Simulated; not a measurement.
**LaSb: how the settings move a single-point run**

Question: which choices in the input matter for LaSb?

Program: an electronic-structure code. Level of theory: reference: DFT, PBE, plane waves, PAW. These are calculated values, not measurements.

1 further run of the same task is left out (for a known fault of the program).

## (1) The starting structure

The structure is cubic, space group Fm-3m (No. 225). The conventional cell has a = 6.563 Å, b = 6.563 Å, c = 6.563 Å, α = 90.00°, β = 90.00°, γ = 90.00°. La (site symmetry m-3m) has 6 Sb at 3.28 Å as nearest neighbours. Around Sb (site symmetry m-3m) lie 6 La at 3.28 Å.

Structure file:

```xyz
2
Lattice="0.0000 3.2814 3.2814 3.2814 0.0000 3.2814 3.2814 3.2814 0.0000" Properties=species:S:1:pos:R:3 pbc="T T T"
La    0.0000    0.0000    0.0000
Sb    3.2814    3.2814    3.2814
```

## (2) Baseline

input.yaml

```yaml
crystal:
  lattice:
    - [0.0, 3.2813904573, 3.2813904573]
    - [3.2813904573, 0.0, 3.2813904573]
    - [3.2813904573, 3.2813904573, 0.0]
  atoms:
    - { symbol: La, position: [0.0, 0.0, 0.0] }
    - { symbol: Sb, position: [0.5, 0.5, 0.5] }
kpoints:
  mp_grid: { grid: [4, 4, 4] }
hamiltonian:
  xc: pbe
scf:
  occupations: { method: fermi_dirac, width: 0.02 }
  n_extra_bands: 4
output:
  forces: true
  stress: true
  eigenvalues: true
```

On the command line:

```sh
$ dft run input.yaml --threads 4 --pin off --max-ram 3686MiB --backend cpu --events-out ev --progress --plain --runs-dir out
```

Excerpt of the output:

```text
[...]
Basis set: ecut = 420 eV, 1411 PW (Γ), exchange–correlation on 64×64×64 points (8 copies of the dense FFT grid, shifted against one another)
[...]
k-points: 8 of 64
[...]
SCF iter   1: F=—  HF=-12737.100857 eV  |F-HF|=—  |Δ(HF+E_count)|=         —  Δρ=1.23e-3  dr2=2.16e-3  ethr=1.77e-3  ⟨swp⟩=5.9  Hψ=621  notcnv=0
preconditioner: auto → none  [insulator: Δε(μ)=0.355 eV  Ē_g=10.567 eV  σ=0.020 eV  W_gap=1.00  n_scr=14 (ndim 8)  ℏωp=16.5 eV  f_vac=0.000  D(μ)=0.00/eV (n_scr^D=0)  ε∞_Penn≈3.4]
SCF iter   2: F=—  HF=-12737.100621 eV  |F-HF|=—  |Δ(HF+E_count)|=   2.36e-4  Δρ=1.02e-3  dr2=1.54e-3  ethr=8.31e-6  ⟨swp⟩=3.1  Hψ=383  notcnv=0
[...]
SCF iter   7: F=—  HF=-12737.100253 eV  |F-HF|=—  |Δ(HF+E_count)|=   2.32e-8  Δρ=1.96e-5  dr2=4.21e-7  ethr=3.85e-10  ⟨swp⟩=5.4  Hψ=579  notcnv=0
SCF iter   8: F=-12737.100253 eV  HF=-12737.100253 eV  |F-HF|=1.26e-8  |Δ(HF+E_count)|=   1.48e-7  Δρ=3.58e-6  dr2=1.44e-8  ethr=3.85e-10  ⟨swp⟩=3.5  Hψ=606  notcnv=0
[...]
SCF converged after 8 iterations
Free energy (F): -12737.100253 eV
[...]
E sigma→0 (E₀):  -12737.100250 eV
[...]
Fermi energy:    9.240439 eV
[...]
  P = ⅓ Tr σ = -0.2571 GPa (-2.571 kbar)
[...]
```

Run time: 0.56 s. Hardware: 4 threads of Arm Neoverse V1, shared host; peak memory 0.34 GiB.

## (3) Variant: occupations.method methfessel_paxton, occupations.width 0.2

Edit input.yaml of step 2 so:

```diff
@@ -13,3 +13,3 @@
 scf:
-  occupations: { method: fermi_dirac, width: 0.02 }
+  occupations: { method: methfessel_paxton, width: 0.2 }
   n_extra_bands: 4
```

On the command line:

```sh
$ dft run input.yaml --threads 4 --pin off --max-ram 3686MiB --backend cpu --events-out ev --progress --plain --runs-dir out
```

What it wrote (excerpt; [...] marks lines left out):

```text
Warning: RAYON_NUM_THREADS=4 ignored (pool sized by the plan → 4); use --threads N
scf.n_extra_bands = 4 over 13 filled bands (N_el = 26.0): the run solves 17 bands
[...]
Pseudopotentials: kind: paw
Pseudopotential: La, paw, valence charge 11, recommended cutoff 420 eV (normal), La.paw
Pseudopotential: Sb, paw, valence charge 15, recommended cutoff 420 eV (normal), Sb.paw
Functional definition: PBE
[...]
Crystal: 2 atoms, lattice volume = 70.665 Å³
Basis set: ecut = 420 eV, 1411 PW (Γ), exchange–correlation on 64×64×64 points (8 copies of the dense FFT grid, shifted against one another)
Bands: 17, of which v1, the nominal top of the filled ones, is band 13 counted from 1 (12 counted from 0)
Symmetry: 48 space group operations
Space group: Fm-3m (ITA 225), of the structure as read, at distance tolerance 4.1e-5 Å
k-points: 8 of 64
[...]
SCF iter   1: F=—  HF=-12737.098159 eV  |F-HF|=—  |Δ(HF+E_count)|=         —  Δρ=1.32e-3  dr2=2.93e-3  ethr=1.77e-3  ⟨swp⟩=4.9  Hψ=556  notcnv=0
[...]
SCF iter   8: F=-12737.097422 eV  HF=-12737.097422 eV  |F-HF|=7.83e-9  |Δ(HF+E_count)|=   3.37e-7  S|Δr|=    0.00e0  Δρ=2.94e-6  dr2=1.00e-8  ethr=3.85e-10  ⟨swp⟩=4.2  Hψ=670  notcnv=0
[...]
SCF converged after 8 iterations
Stability not checked: this state was not tested for a lower state beside it, because cold or Methfessel-Paxton smearing, or corrected tetrahedra, fill the levels in a way that the test cannot read (fill_not_monotonic; see scf.lower_state_search)
Free energy (F): -12737.097422 eV
[...]
E sigma→0 (E₀):  -12737.099136 eV
Entropy (-TS):   0.006859 eV (3.429 meV/atom)
Fermi energy:    9.151118 eV
Step filling:    the computed levels leave a gap of 0.3608 eV = 1.8 smearing widths at the electron count; against every level under it full and every level over it empty, smearing changes F+E_penalty+E_count by +2.863 meV and its σ→0 estimate by +1.149 meV
[...]
--- Forces (eV/Å), atoms counted from 1 ---
  atom   1  La    -0.00000000     0.00000000     0.00000000
  atom   2  Sb     0.00000000    -0.00000000     0.00000000
[...]
--- Stress (GPa, compression-positive) ---
       -0.176172      -0.000000       0.000000
        0.000000      -0.176172       0.000000
        0.000000       0.000000      -0.176172
  P = ⅓ Tr σ = -0.1762 GPa (-1.762 kbar)
--- Band table (eV; the first three rows and the last of 8) ---
  k-point 0: bands = ["-23.3823", "-18.3866", "-18.3866", "-18.3610", "-18.3610", "-18.3610", "-6.9925", "-6.9925", "-6.9925", "0.3891", "9.4234", "9.4234", "9.4234", "10.5318", "10.5318", "10.5318", "11.0815"]
[...]
```

Wall time 0.53 s (4 threads of Arm Neoverse V1, shared host); peak memory 0.34 GiB.

Changing the smearing moves the energy by +0.6 meV/atom (σ→0 values).

## (4) Changed: preconditioner resta

Edit input.yaml of step 2 so:

```diff
@@ -15,2 +15,3 @@
   n_extra_bands: 4
+  mixing: { preconditioner: resta }
 output:
```

On the command line:

```sh
$ dft run input.yaml --threads 4 --pin off --max-ram 3686MiB --backend cpu --events-out ev --progress --plain --runs-dir out
```

What it wrote (excerpt; [...] marks lines left out):

```text
Warning: RAYON_NUM_THREADS=4 ignored (pool sized by the plan → 4); use --threads N
scf.n_extra_bands = 4 over 13 filled bands (N_el = 26.0): the run solves 17 bands
[...]
[... 4 set-up lines as earlier in the session ...]
[...]
Crystal: 2 atoms, lattice volume = 70.665 Å³
Basis set: ecut = 420 eV, 1411 PW (Γ), exchange–correlation on 64×64×64 points (8 copies of the dense FFT grid, shifted against one another)
Bands: 17, of which v1, the nominal top of the filled ones, is band 13 counted from 1 (12 counted from 0)
[... 2 set-up lines as earlier in the session ...]
k-points: 8 of 64
[...]
SCF iter   1: F=—  HF=-12737.100857 eV  |F-HF|=—  |Δ(HF+E_count)|=         —  Δρ=1.23e-3  dr2=2.16e-3  ethr=1.77e-3  ⟨swp⟩=5.9  Hψ=621  notcnv=0
[...]
SCF iter   6: F=-12737.100253 eV  HF=-12737.100253 eV  |F-HF|=2.78e-10  |Δ(HF+E_count)|=   3.89e-8  Δρ=2.39e-6  dr2=3.62e-9  ethr=3.85e-10  ⟨swp⟩=5.2  Hψ=558  notcnv=0
[...]
SCF converged after 6 iterations
Free energy (F): -12737.100253 eV
[...]
E sigma→0 (E₀):  -12737.100250 eV
Entropy (-TS):   -0.000005 eV (-0.003 meV/atom)
Fermi energy:    9.240468 eV
[...]
--- Forces (eV/Å), atoms counted from 1 ---
  atom   1  La    -0.00000000     0.00000000     0.00000000
  atom   2  Sb     0.00000000    -0.00000000    -0.00000000
[...]
--- Stress (GPa, compression-positive) ---
       -0.257211      -0.000000       0.000000
        0.000000      -0.257211       0.000000
       -0.000000       0.000000      -0.257211
  P = ⅓ Tr σ = -0.2572 GPa (-2.572 kbar)
--- Band table (eV; the first three rows and the last of 8) ---
  k-point 0: bands = ["-23.3810", "-18.4012", "-18.4012", "-18.3756", "-18.3756", "-18.3756", "-6.9909", "-6.9909", "-6.9909", "0.3818", "9.4184", "9.4184", "9.4184", "10.5322", "10.5322", "10.5322", "11.0802"]
[...]
```

Wall time 0.75 s (4 threads of Arm Neoverse V1, shared host); peak memory 0.34 GiB.

Same state: the changed mixing leaves the energy within 0.5 meV/atom. Cost: 6 SCF cycles against 8.

## (5) Changing settings: occupations.method gaussian, occupations.width 0.05

Edit input.yaml of step 2 so:

```diff
@@ -13,3 +13,3 @@
 scf:
-  occupations: { method: fermi_dirac, width: 0.02 }
+  occupations: { method: gaussian, width: 0.05 }
   n_extra_bands: 4
```

On the command line:

```sh
$ dft run input.yaml --threads 4 --pin off --max-ram 3686MiB --backend cpu --events-out ev --progress --plain --runs-dir out
```

What it wrote (excerpt; [...] marks lines left out):

```text
Warning: RAYON_NUM_THREADS=4 ignored (pool sized by the plan → 4); use --threads N
scf.n_extra_bands = 4 over 13 filled bands (N_el = 26.0): the run solves 17 bands
[...]
[... 4 set-up lines as earlier in the session ...]
[...]
Crystal: 2 atoms, lattice volume = 70.665 Å³
Basis set: ecut = 420 eV, 1411 PW (Γ), exchange–correlation on 64×64×64 points (8 copies of the dense FFT grid, shifted against one another)
Bands: 17, of which v1, the nominal top of the filled ones, is band 13 counted from 1 (12 counted from 0)
[... 2 set-up lines as earlier in the session ...]
k-points: 8 of 64
[...]
SCF iter   1: F=—  HF=-12737.101281 eV  |F-HF|=—  |Δ(HF+E_count)|=         —  Δρ=1.20e-3  dr2=1.92e-3  ethr=1.77e-3  ⟨swp⟩=5.8  Hψ=599  notcnv=0
[...]
SCF iter   7: F=-12737.100252 eV  HF=-12737.100252 eV  |F-HF|=8.64e-8  |Δ(HF+E_count)|=   1.57e-7  Δρ=9.96e-6  dr2=8.52e-8  ethr=3.85e-10  ⟨swp⟩=5.8  Hψ=584  notcnv=0
[...]
SCF converged after 7 iterations
Free energy (F): -12737.100252 eV
[...]
E sigma→0 (E₀):  -12737.100252 eV
Fermi energy:    9.240379 eV
[...]
--- Forces (eV/Å), atoms counted from 1 ---
  atom   1  La    -0.00000000     0.00000000    -0.00000000
  atom   2  Sb     0.00000000    -0.00000000     0.00000000
[...]
--- Stress (GPa, compression-positive) ---
       -0.257151       0.000000      -0.000000
       -0.000000      -0.257151      -0.000000
       -0.000000       0.000000      -0.257151
  P = ⅓ Tr σ = -0.2572 GPa (-2.572 kbar)
--- Band table (eV; the first three rows and the last of 8) ---
  k-point 0: bands = ["-23.3809", "-18.4019", "-18.4019", "-18.3762", "-18.3762", "-18.3762", "-6.9908", "-6.9908", "-6.9908", "0.3816", "9.4183", "9.4183", "9.4183", "10.5322", "10.5322", "10.5322", "11.0802"]
[...]
```

Run time: 0.72 s. Hardware: 4 threads of Arm Neoverse V1, shared host; peak memory 0.34 GiB.

Changing the smearing leaves the energy as it was (0.0 meV/atom). Cost: 7 SCF cycles against 8.

## (6) Variant: dispersion d3bj

Edit input.yaml of step 2 so:

```diff
@@ -12,2 +12,3 @@
   xc: pbe
+  dispersion: d3bj
 scf:
```

On the command line:

```sh
$ dft run input.yaml --threads 4 --pin off --max-ram 3686MiB --backend cpu --events-out ev --progress --plain --runs-dir out
```

What it wrote (excerpt; [...] marks lines left out):

```text
Warning: RAYON_NUM_THREADS=4 ignored (pool sized by the plan → 4); use --threads N
scf.n_extra_bands = 4 over 13 filled bands (N_el = 26.0): the run solves 17 bands
[...]
[... 4 set-up lines as earlier in the session ...]
[...]
Crystal: 2 atoms, lattice volume = 70.665 Å³
Basis set: ecut = 420 eV, 1411 PW (Γ), exchange–correlation on 64×64×64 points (8 copies of the dense FFT grid, shifted against one another)
Bands: 17, of which v1, the nominal top of the filled ones, is band 13 counted from 1 (12 counted from 0)
[... 2 set-up lines as earlier in the session ...]
k-points: 8 of 64
[...]
SCF iter   1: F=—  HF=-12737.933552 eV  |F-HF|=—  |Δ(HF+E_count)|=         —  Δρ=1.23e-3  dr2=2.16e-3  ethr=1.77e-3  ⟨swp⟩=5.9  Hψ=621  notcnv=0
[...]
SCF iter   8: F=-12737.932948 eV  HF=-12737.932948 eV  |F-HF|=1.26e-8  |Δ(HF+E_count)|=   1.48e-7  Δρ=3.58e-6  dr2=1.44e-8  ethr=3.85e-10  ⟨swp⟩=3.5  Hψ=606  notcnv=0
[...]
SCF converged after 8 iterations
Free energy (F): -12737.932948 eV
[...]
E sigma→0 (E₀):  -12737.932946 eV
Entropy (-TS):   -0.000005 eV (-0.003 meV/atom)
Fermi energy:    9.240439 eV
[...]
--- Forces (eV/Å), atoms counted from 1 ---
  atom   1  La    -0.00000000     0.00000000    -0.00000000
  atom   2  Sb     0.00000000    -0.00000000     0.00000000
[...]
--- Stress (GPa, compression-positive) ---
       -2.230994       0.000000       0.000000
       -0.000000      -2.230994       0.000000
        0.000000      -0.000000      -2.230994
  P = ⅓ Tr σ = -2.2310 GPa (-22.310 kbar)
--- Band table (eV; the first three rows and the last of 8) ---
  k-point 0: bands = ["-23.3810", "-18.4015", "-18.4015", "-18.3758", "-18.3758", "-18.3758", "-6.9909", "-6.9909", "-6.9909", "0.3817", "9.4184", "9.4184", "9.4184", "10.5322", "10.5322", "10.5322", "11.0802"]
[...]
```

It took 0.52 s on 4 threads of Arm Neoverse V1, shared host; peak memory 0.34 GiB.

The energy moves by -416.3 meV/atom, nearly all of it the dispersion term itself (-416.3 meV/atom); that offset belongs to the model and is no gain or loss of stability; the pressure goes from -0.3 to -2.2 GPa.

## (7) Variant: occupations.width 0.05

Edit input.yaml of step 2 so:

```diff
@@ -13,3 +13,3 @@
 scf:
-  occupations: { method: fermi_dirac, width: 0.02 }
+  occupations: { method: fermi_dirac, width: 0.05 }
   n_extra_bands: 4
```

On the command line:

```sh
$ dft run input.yaml --threads 4 --pin off --max-ram 3686MiB --backend cpu --events-out ev --progress --plain --runs-dir out
```

What it wrote (excerpt; [...] marks lines left out):

```text
Warning: RAYON_NUM_THREADS=4 ignored (pool sized by the plan → 4); use --threads N
scf.n_extra_bands = 4 over 13 filled bands (N_el = 26.0): the run solves 17 bands
[...]
[... 4 set-up lines as earlier in the session ...]
[...]
Crystal: 2 atoms, lattice volume = 70.665 Å³
Basis set: ecut = 420 eV, 1411 PW (Γ), exchange–correlation on 64×64×64 points (8 copies of the dense FFT grid, shifted against one another)
Bands: 17, of which v1, the nominal top of the filled ones, is band 13 counted from 1 (12 counted from 0)
[... 2 set-up lines as earlier in the session ...]
k-points: 8 of 64
[...]
SCF iter   1: F=—  HF=-12737.101592 eV  |F-HF|=—  |Δ(HF+E_count)|=         —  Δρ=1.19e-3  dr2=1.95e-3  ethr=1.77e-3  ⟨swp⟩=5.8  Hψ=599  notcnv=0
[...]
SCF iter   7: F=-12737.100563 eV  HF=-12737.100563 eV  |F-HF|=9.26e-8  |Δ(HF+E_count)|=   2.92e-7  Δρ=1.03e-5  dr2=9.18e-8  ethr=3.85e-10  ⟨swp⟩=3.9  Hψ=626  notcnv=0
[...]
SCF converged after 7 iterations
Free energy (F): -12737.100563 eV
[...]
E sigma→0 (E₀):  -12737.099794 eV
Entropy (-TS):   -0.001538 eV (-0.769 meV/atom)
Fermi energy:    9.248009 eV
[...]
--- Forces (eV/Å), atoms counted from 1 ---
  atom   1  La    -0.00000000     0.00000000    -0.00000000
  atom   2  Sb     0.00000000    -0.00000000    -0.00000000
[...]
--- Stress (GPa, compression-positive) ---
       -0.243891      -0.000000      -0.000000
        0.000000      -0.243891      -0.000000
        0.000000      -0.000000      -0.243891
  P = ⅓ Tr σ = -0.2439 GPa (-2.439 kbar)
--- Band table (eV; the first three rows and the last of 8) ---
  k-point 0: bands = ["-23.3800", "-18.3995", "-18.3995", "-18.3739", "-18.3739", "-18.3739", "-6.9902", "-6.9902", "-6.9902", "0.3828", "9.4195", "9.4195", "9.4195", "10.5324", "10.5324", "10.5324", "11.0820"]
[...]
```

Wall time 0.48 s (4 threads of Arm Neoverse V1, shared host); peak memory 0.34 GiB.

Changing the smearing hardly moves the energy: +0.2 meV/atom. Cost: 7 SCF cycles against 8.

## (8) Changed: mp_grid.shift [0.5, 0.5, 0.5]

Edit input.yaml of step 2 so:

```diff
@@ -9,3 +9,3 @@
 kpoints:
-  mp_grid: { grid: [4, 4, 4] }
+  mp_grid: { grid: [4, 4, 4], shift: [0.5, 0.5, 0.5] }
 hamiltonian:
```

On the command line:

```sh
$ dft run input.yaml --threads 4 --pin off --max-ram 3686MiB --backend cpu --events-out ev --progress --plain --runs-dir out
```

What it wrote (excerpt; [...] marks lines left out):

```text
Warning: crystal.symmetry: narrowed to the stabiliser of the k-point mesh — unitary ops 48 → 12; excluded 36 operations that carry a point of the 4×4×4 mesh (shift [0.5, 0.5, 0.5]) off the mesh (the run samples exactly the mesh kpoints.mp_grid names, as under crystal.symmetry.detect: [...]
Warning: RAYON_NUM_THREADS=4 ignored (pool sized by the plan → 4); use --threads N
scf.n_extra_bands = 4 over 13 filled bands (N_el = 26.0): the run solves 17 bands
[...]
[... 4 set-up lines as earlier in the session ...]
[...]
Crystal: 2 atoms, lattice volume = 70.665 Å³
Basis set: ecut = 420 eV, 1411 PW (Γ), exchange–correlation on 64×64×64 points (8 copies of the dense FFT grid, shifted against one another)
Bands: 17, of which v1, the nominal top of the filled ones, is band 13 counted from 1 (12 counted from 0)
Symmetry: 12 space group operations
k-points: 10 of 64
[...]
SCF iter   1: F=—  HF=-12737.135381 eV  |F-HF|=—  |Δ(HF+E_count)|=         —  Δρ=1.60e-3  dr2=3.98e-3  ethr=1.77e-3  ⟨swp⟩=5.3  Hψ=796  notcnv=0
[...]
SCF iter   7: F=-12737.134282 eV  HF=-12737.134282 eV  |F-HF|=2.76e-8  |Δ(HF+E_count)|=   1.46e-7  Δρ=9.11e-6  dr2=3.21e-8  ethr=3.85e-10  ⟨swp⟩=5.9  Hψ=827  notcnv=0
[...]
SCF converged after 7 iterations
Free energy (F): -12737.134282 eV
[...]
E sigma→0 (E₀):  -12737.134282 eV
Fermi energy:    9.302617 eV
[...]
--- Forces (eV/Å), atoms counted from 1 ---
  atom   1  La    -0.00000000     0.00000000     0.00000000
  atom   2  Sb     0.00000000     0.00000000     0.00000000
[...]
--- Stress (GPa, compression-positive) ---
       -0.235785      -0.223778      -0.223778
       -0.223778      -0.235785      -0.223778
       -0.223778      -0.223778      -0.235785
  P = ⅓ Tr σ = -0.2358 GPa (-2.358 kbar)
--- Band table (eV; the first three rows and the last of 10) ---
  k-point 0: bands = ["-23.3835", "-18.3776", "-18.3776", "-18.3568", "-18.3487", "-18.3487", "-7.0490", "-6.9917", "-6.9917", "0.5469", "8.6713", "8.9719", "8.9719", "10.5592", "10.6914", "10.6914", "11.2029"]
[...]
```

It took 0.52 s on 4 threads of Arm Neoverse V1, shared host; peak memory 0.35 GiB.

Changing the k-point mesh moves the energy by -17.0 meV/atom, and a gap of 0.67 eV opens on the mesh. The energy is not variational in the mesh, so the sign tells nothing. A gap read on a mesh depends on which points the mesh holds, and a coarse mesh shifts the density too.

## (9) All runs together

```csv
run,ending,energy change,pressure (GPa),gap (eV),force (eV/Å),cycles,time
reference,converged,0,-0.3,0.00,0.00,8,0.56 s
"1: occupations.method methfessel_paxton, occupations.width 0.2",converged,+0.6 meV/atom (σ→0),-0.2,0.00,0.00,8,0.53 s
2: preconditioner resta,converged,0.0 meV/atom,-0.3,0.00,0.00,6,0.75 s
"3: occupations.method gaussian, occupations.width 0.05",converged,0.0 meV/atom (σ→0),-0.3,0.00,0.00,7,0.72 s
4: dispersion d3bj,converged,-416.3 meV/atom (offset of the dispersion model),-2.2,0.00,0.00,8,0.52 s
5: occupations.width 0.05,converged,+0.2 meV/atom (σ→0),-0.2,0.00,0.00,7,0.48 s
"6: mp_grid.shift [0.5, 0.5, 0.5]",converged,-17.0 meV/atom,-0.2,0.67,0.00,7,0.52 s
```

Residual by cycle in the longest SCF loop of each run; runs are numbered as in the table. The quantity is the density residual dr2, in eV.

```csv
cycle,reference,run 1,run 2,run 3,run 4,run 5,run 6
1,0.00216,0.00293,0.00216,0.00192,0.00216,0.00195,0.00398
2,0.00154,0.00188,2.1e-4,0.00119,0.00154,0.00121,0.00205
3,1.0e-4,8.9e-5,6.1e-5,7.4e-5,1.0e-4,7.3e-5,1.1e-4
4,2.2e-4,3.2e-4,2.4e-6,7.3e-5,2.2e-4,8.3e-5,6.5e-5
5,1.7e-5,3.8e-5,3.5e-7,8.2e-6,1.7e-5,9.7e-6,1.5e-5
6,4.9e-7,2.9e-6,3.6e-9,4.6e-7,4.9e-7,8.0e-7,3.6e-7
7,4.2e-7,9.6e-7,-,8.5e-8,4.2e-7,9.2e-8,3.2e-8
8,1.4e-8,1.0e-8,-,-,1.4e-8,-,-
```

What this shows: The pressure spans -2.2 to -0.2 GPa over the reference and the converged variants. The gap spans 0.00 to 0.67 eV over the reference and the converged variants (gaps read on unlike meshes, which can miss the band edges).
